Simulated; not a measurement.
This script for vertical energies of changing the electron count of H3SbSe2Si, SMILES [SeH][Sb]1[SiH2][Se]1 with the DFT code, driven from Python holds a mistake.

`ip_h3sbse2si.py`
```python
"""Vertical ionisation energy and electron affinity of H3SbSe2Si."""

import dft as az

SETTINGS = {
    "basis_set": "def2-SVPD",
    "functional": "CAM-B3LYP",
}


def total_energy(molecule, charge=0, unpaired=0):
    calc = (
        molecule.calculation()
        .basis(gaussian=SETTINGS["basis_set"])
        .functional(SETTINGS["functional"])
    )
    if charge:
        calc = calc.charge(charge)
    if unpaired:
        calc = calc.spin("collinear", total=unpaired)
    report = calc.report
    if report["published_state_doubts"]:
        print("  doubts:", report["published_state_doubts"])
    return report["free_energy_ev"]

GEOMETRY = """
Se   -2.38060   -0.18780   -0.44460
Sb   -0.17320   -0.46110   -1.67350
Si    1.06540    0.13330    0.37120
Se    0.74350   -2.09090    0.16900
H    -2.03680    1.28180   -0.07670
H     0.30110    0.79510    1.43640
H     2.54200    0.46170    0.17250
"""


def main() -> None:
    geometry = az.Crystal.molecule()
    for line in GEOMETRY.strip().splitlines():
        symbol, *xyz = line.split()
        geometry = geometry.atom(symbol, [float(v) for v in xyz])

    # delta-SCF style differences, no relaxation
    parent = total_energy(geometry, 0, 0)
    cation = total_energy(geometry, 1, 1)
    print(f"E(N)   = {parent:.5f} eV")
    print(f"E(N-1) = {cation:.5f} eV  (1 unpaired)")
    print(f"vertical ionisation energy {cation - parent:.3f} eV")
    anion = total_energy(geometry, -1, 1)
    print(f"E(N+1) = {anion:.5f} eV  (1 unpaired)")
    print(f"vertical electron affinity {parent - anion:.3f} eV" + ("" if anion < parent else " (unbound in this basis)"))
    print(f"fundamental gap IP - EA = {cation + anion - 2 * parent:.3f} eV")


if __name__ == "__main__":
    main()
```

```console
$ python ip_h3sbse2si.py
Traceback (most recent call last):
  File "ip_h3sbse2si.py", line 56, in <module>
    main()
    ~~~~^^
  File "ip_h3sbse2si.py", line 44, in main
    parent = total_energy(geometry, 0, 0)
  File "ip_h3sbse2si.py", line 21, in total_energy
    report = calc.report
             ^^^^^^^^^^^
AttributeError: 'Calculation' object has no attribute 'report'
$ echo $?
1
```

What is wrong, and how is it mended?

The fault: the calculation is never run. The correction:

```diff
--- before
+++ after
@@ -20,3 +20,3 @@
         calc = calc.spin("collinear", total=unpaired)
-    report = calc.report
+    report = calc.run().report
     if report["published_state_doubts"]:
```

The mended script runs so:

`python ip_h3sbse2si.py` gives:
```text
E(N)   = -145152.89145 eV
E(N-1) = -145144.46036 eV  (1 unpaired)
vertical ionisation energy 8.431 eV
E(N+1) = -145153.32350 eV  (1 unpaired)
vertical electron affinity 0.432 eV
fundamental gap IP - EA = 7.999 eV
```

What to keep in mind:
- Total energies depend on the basis set; only differences at equal settings carry meaning.
- The geometry is a force-field or estimated start, not a minimum of this method, and the basis set is short of its limit. All parts are taken at fixed geometry, without zero-point energy. At an unrelaxed start these energies can be a whole eV from those at the minimum, and a small affinity can change sign.
- def2 sets replace the cores of elements past krypton by effective core potentials.
- Wall time of the script: 3 min on 1 thread of Arm Neoverse V1, on a shared host, peak memory 1.1 GiB.
